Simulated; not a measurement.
# Sc: structure types compared, part 3 of 3

Which of 2 starting structures gives the lowest energy for Sc? Each is relaxed alike.

DFT r2SCAN, scalar-relativistic, plane waves, PAW.

## Step 7: Relaxation repeated from the new cell (candidate B)

input.yaml

```yaml
crystal:
  lattice:
    - [0.0, 3.1643600847, 3.1643600847]
    - [3.1643600847, 0.0, 3.1643600847]
    - [3.1643600847, 3.1643600847, 0.0]
  atoms:
    - { symbol: Sc, position: [0.5, 0.5, 0.5] }
    - { symbol: Sc, position: [0.75, 0.75, 0.75] }
basis:
  ecutwfc: 500
kpoints:
  mp_grid: { grid: [16, 16, 16] }
hamiltonian:
  xc: r2scan
scf:
  occupations: { method: gaussian, width: 0.1 }
output:
  forces: true
  stress: true
  eigenvalues: true
relax:
  adjacent_minimum: "off"
  f_tol: 0.01
  max_steps: 80
  cell: { stress_tol: 0.05 }
```

What it wrote, shortened:

```text
Warning: RAYON_NUM_THREADS=1 ignored (pool sized by the plan → 1); use --threads N
[...]
Pseudopotentials: kind: paw
Pseudopotential: Sc, paw, valence charge 11, recommended cutoff 500 eV (meta_gga), Sc.paw
Functional definition: r2SCAN
[...]
Crystal: 2 atoms, lattice volume = 63.371 Å³
Basis set: ecut = 500 eV, 1639 PW (Γ), exchange–correlation on 144×144×144 points (64 copies of the dense FFT grid, shifted against one another)
[...]
--- Relaxed structure (1 steps of the walk, 1 accepted, 1 SCFs on fresh bases) ---
  F+E_penalty+E_count = -4276.82265880 eV   max|allowed force component| = 4.857e-17 eV/Å   (the final SCF, on the basis selected at the relaxed cell)
  cell:  # Å, volume = 63.3706 Å³
    - [0.0, 3.1643600847, 3.1643600847]
    - [3.1643600847, 0.0, 3.1643600847]
    - [3.1643600847, 3.1643600847, 0.0]
  atoms:
    - { symbol: Sc, position: [0.5, 0.5, 0.5] }
    - { symbol: Sc, position: [0.75, 0.75, 0.75] }
```

Run time: 18 s. Hardware: 1 thread of an x86-64 CPU, shared host; peak memory 0.73 GiB.

The steps of the relaxation:

| step | E - E(step 1) (eV/cell) | largest force component (eV/Å) | pressure (GPa) | volume (Å³) |
| --- | --- | --- | --- | --- |
| 1 | 0.0000 | 0.0000 | 0.00 | 63.37 |
| 2 | 0.0000 | 0.0000 | 0.00 | 63.37 |

Step 1 is the start. Step 2 repeats the geometry before it on a plane-wave basis chosen anew for that cell, so its energy need not be comparable with the rows above.

Lengths and angles in the start's conventional setting:

|  | before | after | change |
| --- | --- | --- | --- |
| a (Å) | 6.329 | 6.329 | 0.0 % |
| b (Å) | 6.329 | 6.329 | 0.0 % |
| c (Å) | 6.329 | 6.329 | 0.0 % |
| volume (Å³/atom) | 31.69 | 31.69 | 0.0 % |
| shortest distance (Å) | 2.740 | 2.740 | 0.0 % |
| space group (0.01 Å) | Fd-3m | Fd-3m | same |

The run keeps the 48 symmetry operations of the start, so it could not have lowered the symmetry.

## Step 8: Results

What follows sums up all 3 parts.

```
candidate                              start  space group at the end  atoms  volume (Å³/atom)  energy above the lowest (meV/atom)  gap on the mesh (eV)
        A  beta-tin type (I4_1/amd, No. 141)                I4_1/amd      2             24.39                                 0.0                  0.00
        B      diamond type (Fd-3m, No. 227)                   Fd-3m      2             31.69                              1776.4                  0.00
```

In words: The lowest is A, in I4_1/amd; B follows 1776 meV/atom higher. The ranking holds among these candidates alone.
